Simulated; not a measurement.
This session for an active-space calculation of BeO with the program's Python interface holds a mistake.

Notebook, run cell by cell (the value of a cell's last expression is shown):

In [1]:
```python
import dft as az

molecule = (
    az.Crystal.molecule()
    .atom("Be", (0.0, 0.0, 0.0))
    .atom("O", (0.0, 0.0, 4.56))
)

calc = (
    molecule.calculation()
    .basis(gaussian="cc-pVDZ")
    .correlation(active_electrons=4, active_orbitals=5)
)
for method in [None, "sc_nevpt2"]:
    summary = (calc if method is None else calc.correlation(method)).run(threads=1).report
    space = summary["configurations"]
    state = space["states"][0]
    print(method or "casscf", f"total {summary['free_energy_ev'] / 27.211386246:.6f} Ha, active-space state {state['energy']['hartree']:.6f} Ha, mean field {summary['reference_energy_ev'] / 27.211386246:.6f} Ha")
    print("  determinants", state["n_determinants"], " natural occupations", [round(n, 3) for n in space["natural_occupations"]])
```
```text
casscf total -89.309808 Ha, active-space state -89.309808 Ha, mean field -89.237889 Ha
  determinants 100  natural occupations [1.839, 1.0, 1.0, 0.081, 0.081]
sc_nevpt2 total -89.426512 Ha, active-space state -89.309763 Ha, mean field -89.237889 Ha
  determinants 24  natural occupations [1.838, 1.0, 1.0, 0.081, 0.081]
```

No error stopped it. What is wrong with the input all the same?

The fault: one atom is pulled far from the rest. The change:

```diff
--- before
+++ after
@@
     .atom("Be", (0.0, 0.0, 0.0))
-    .atom("O", (0.0, 0.0, 4.56))
+    .atom("O", (0.0, 0.0, 1.56))
 )
```

Run as a notebook:

```python
import dft as az

molecule = (
    az.Crystal.molecule()
    .atom("Be", (0.0, 0.0, 0.0))
    .atom("O", (0.0, 0.0, 1.56))
)

calc = (
    molecule.calculation()
    .basis(gaussian="cc-pVDZ")
    .correlation(active_electrons=4, active_orbitals=5)
)
for method in [None, "sc_nevpt2"]:
    summary = (calc if method is None else calc.correlation(method)).run(threads=1).report
    space = summary["configurations"]
    state = space["states"][0]
    print(method or "casscf", f"total {summary['free_energy_ev'] / 27.211386246:.6f} Ha, active-space state {state['energy']['hartree']:.6f} Ha, mean field {summary['reference_energy_ev'] / 27.211386246:.6f} Ha")
    print("  determinants", state["n_determinants"], " natural occupations", [round(n, 3) for n in space["natural_occupations"]])
```

    casscf total -89.475678 Ha, active-space state -89.475678 Ha, mean field -89.366255 Ha
      determinants 100  natural occupations [1.979, 1.0, 0.995, 0.02, 0.005]
    sc_nevpt2 total -89.612109 Ha, active-space state -89.475673 Ha, mean field -89.366255 Ha
      determinants 100  natural occupations [1.979, 1.0, 0.995, 0.02, 0.005]

What to keep in mind:
- Total energies depend on the basis set; only differences at equal settings carry meaning.
- The geometry is a force-field or estimated start, not a minimum of this method, and the basis set is short of its limit. The active space starts as a window about the frontier orbitals and is then optimised, not chosen by chemistry.
- The spin state was assumed, and another may lie lower.
- Timing: 6.2 s on 1 thread of Arm Neoverse N1, with other jobs on the host, peak memory 0.13 GiB.
